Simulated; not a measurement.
# CuNiSBr2: a trial structure relaxed

The task: take a trial cell of CuNiSBr2 to zero force and stress.

Method: DFT PBE+D3(BJ), scalar-relativistic, plane waves, PAW.

## (1) The system as given

Symmetry: P3m1, No. 156, trigonal system. Conventional cell: a = 3.715 Å, b = 3.715 Å, c = 21.000 Å, α = 90.00°, β = 90.00°, γ = 120.00°. Cu (site symmetry 3m) is surrounded by 3 S at 2.15 Å. Ni (site symmetry 3m) is surrounded by 6 Br at 2.58 Å. S (site symmetry 3m) has 3 Cu at 2.15 Å as nearest neighbours. Around Br (site symmetry 3m) lie 3 Ni at 2.58 Å.

Coordinates:

```cif
data_structure
_symmetry_space_group_name_H-M 'P 1'
_symmetry_Int_Tables_number 1
_cell_length_a 3.7154
_cell_length_b 3.7154
_cell_length_c 21.0000
_cell_angle_alpha 90.000
_cell_angle_beta 90.000
_cell_angle_gamma 120.000
_cell_volume 251.05
loop_
_atom_site_label
_atom_site_type_symbol
_atom_site_fract_x
_atom_site_fract_y
_atom_site_fract_z
_atom_site_occupancy
Cu1 Cu 0.66667 0.33333 0.65570 1
Ni1 Ni 0.00000 0.00000 0.41277 1
S1 S 0.33333 0.66667 0.65125 1
Br1 Br 0.66667 0.33333 0.48125 1
Br2 Br 0.33333 0.66667 0.34430 1
```

The cell is invented: two kinds of sheet as a bilayer. The dimensions are guesses.

It is a sheet, periodic along a and b, with vacuum along c; volumes and pressures of the box carry no meaning, and space groups named for it are those of the box.

## (2) A first look at the guess

Input file input.yaml:

```yaml
crystal:
  lattice:
    - [3.71538129, 0.0, 0.0]
    - [-1.85769039, 3.21761424, 0.0]
    - [0.0, 0.0, 21.0]
  atoms:
    - { symbol: Cu, position: [0.66666667, 0.33333333, 0.65570113], spin: 1.0 }
    - { symbol: Ni, position: [0.0, 0.0, 0.41277346], spin: -2.0 }
    - { symbol: S, position: [0.33333333, 0.66666667, 0.65124805] }
    - { symbol: Br, position: [0.66666667, 0.33333333, 0.48124805] }
    - { symbol: Br, position: [0.33333333, 0.66666667, 0.34429887] }
  periodic: [true, true, false]
basis:
  ecutwfc: 420
kpoints:
  mp_grid: { grid: [6, 6, 1] }
hamiltonian:
  xc: pbe
  dispersion: d3bj
scf:
  occupations: { method: gaussian, width: 0.1 }
  lower_state_search: "off"
output:
  forces: true
  stress: true
  eigenvalues: true
  populations: true
magnetization:
  spin_polarized: true
```

Run with:

```console
$ dft run input.yaml --threads 1 --pin off --max-ram 2560MiB --backend cpu --events-out ev --progress --plain --runs-dir out
```

Log (excerpt; [...] marks lines left out):

```text
[...]
SCF converged after 25 iterations
an eigenvalue changed by more than its tolerance at an iteration that met the thresholds in force, so the SCF went on 2 times, its first undamped step at iteration 24: the last check found none over its tolerance
Magnetization: -1.4824 μB (27.7588 up, 29.2412 down)
Absolute magnetization: 2.5534 μB (∫|ρ↑−ρ↓|, with the PAW one-centre terms)
Spin contamination: 0.5088 ħ² per cell (⟨S²⟩ above its minimum at these occupations)
[...]
  atom   3  S     -0.00000000     0.00000000     0.08790303
  atom   4  Br    -0.00000000     0.00000000    -0.31124437
  atom   5  Br     0.00000000    -0.00000000     0.37082454
[...]
--- 2D stress c σ (N/m, compression-positive) ---
       -1.441159       0.000000       0.000000
        0.000000      -1.441159       0.000000
        0.000000       0.000000       0.000000
  P = ½ c Tr σ = -1.4412 N/m
--- Band table (eV; the first three rows and the last of 14) ---
[...]
  ° read free of the cell's end (the report's vacuum.weakly_bound_levels)
--- Löwdin populations: 5 sites ---
  site symbol       q [e]    m [muB]
     0     Cu     18.2154     0.1618
     1     Ni     17.2056    -1.3539
     2      S      6.6207     0.3368
     3     Br      7.3017    -0.3182
     4     Br      7.3103    -0.3214
  spilling = 0.006076 (of n_electrons = 57.000000)
```

Run time: 34 s. Hardware: 1 thread of Intel Xeon 6975P-C (Granite Rapids), shared host; peak memory 0.7 GiB.

Per atom:

| atom | moment in the atom's sphere (μB) | Löwdin electrons |
| --- | --- | --- |
| Cu1 | 0.20 | 18.22 |
| Ni2 | -1.41 | 17.21 |
| S3 | 0.16 | 6.62 |
| Br4 | -0.21 | 7.30 |
| Br5 | -0.21 | 7.31 |

The Löwdin counts miss 0.35 of the 57 electrons, which the atomic orbitals do not span, so they are no charges.

From the probe: largest force 0.37 eV/Å, gap on this mesh none (metal). A cheap, loose relaxation comes first.

[end of part 1 of 4]
